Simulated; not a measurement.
Predict the output of the script below (Python API).

`bde_c2h6fnsn.py`
```python
# -*- coding: utf-8 -*-
"""X-H bond energies and deprotonation of C2H6FNSn without relaxation."""

import dft as az


def total_energy(molecule, charge=0, unpaired=0):
    calc = (
        molecule.calculation()
        .basis(gaussian="def2-SVP")
        .functional("b3lyp", dispersion="d4")
    )
    if charge:
        calc = calc.charge(charge)
    if unpaired:
        calc = calc.spin("collinear", total=unpaired)
    report = calc.run().report
    if report["published_state_doubts"]:
        print("  doubts:", report["published_state_doubts"])
    return report["free_energy_ev"]

GEOMETRY = """
C     0.63300    1.28470    0.72830
C    -0.18430    0.33950    0.25910
N    -1.63280    0.39060    0.39640
Sn    0.78030   -1.26930   -0.78420
F     0.82610   -0.85310   -2.68820
H     0.14900    2.19270    1.22970
H     1.68430    1.30070    0.58410
H    -2.15130   -0.36550    0.02160
H    -2.06410    1.20090    0.94300
H    -0.27660   -2.71010   -0.54530
H     2.30150   -1.56800   -0.12380
"""

def without(molecule, index):
    rest = az.Crystal.molecule()
    for i, site in enumerate(molecule.cartesian_sites):
        if i != index:
            rest = rest.atom(site.symbol, site.position_ang)
    return rest

mol = az.Crystal.molecule()
for line in GEOMETRY.strip().splitlines():
    symbol, *xyz = line.split()
    mol = mol.atom(symbol, [float(v) for v in xyz])

whole = total_energy(mol, 0)
hydrogen = total_energy(az.Crystal.molecule().atom("H", (0, 0, 0)), 0, 1)
print(f"E(molecule) = {whole:.5f} eV, E(H) = {hydrogen:.5f} eV")
for index in [6, 8, 10]:
    radical = total_energy(without(mol, index), 0, 1)
    print(f"H{index}: homolysis {96.485332 * (radical + hydrogen - whole):.1f} kJ/mol")
    anion = total_energy(without(mol, index), -1)
    print(f"H{index}: loss of a proton {96.485332 * (anion - whole):.1f} kJ/mol")
```

```console
$ python bde_c2h6fnsn.py
E(molecule) = -12206.52669 eV, E(H) = -13.63995 eV
H6: homolysis 506.3 kJ/mol
H6: loss of a proton 1720.8 kJ/mol
H8: homolysis 416.2 kJ/mol
H8: loss of a proton 1610.0 kJ/mol
H10: homolysis 313.5 kJ/mol
H10: loss of a proton 1467.0 kJ/mol
```

What to keep in mind:
- Total energies depend on the basis set; only differences at equal settings carry meaning.
- The geometry is a force-field or estimated start, not a minimum of this method, and the basis set is short of its limit. All parts are taken at fixed geometry, without zero-point energy.
- def2 sets replace the cores of elements past krypton by effective core potentials.
- b3lyp holds the VWN-RPA fit, as in Gaussian; the form of ORCA and Turbomole is b3lyp5.
- The spin-orbit lowering of heavy atoms is left out.
- Anions want diffuse functions, which this basis lacks.
- It ran for 28 s on 1 thread of Intel(R) Xeon(R) 6975P-C (Granite Rapids) (shared host), peak memory 0.39 GiB.

(A comment or docstring line of the script was reworded after the run, the code is as it ran; lines on the test bed's own set-up are left out of the output.)
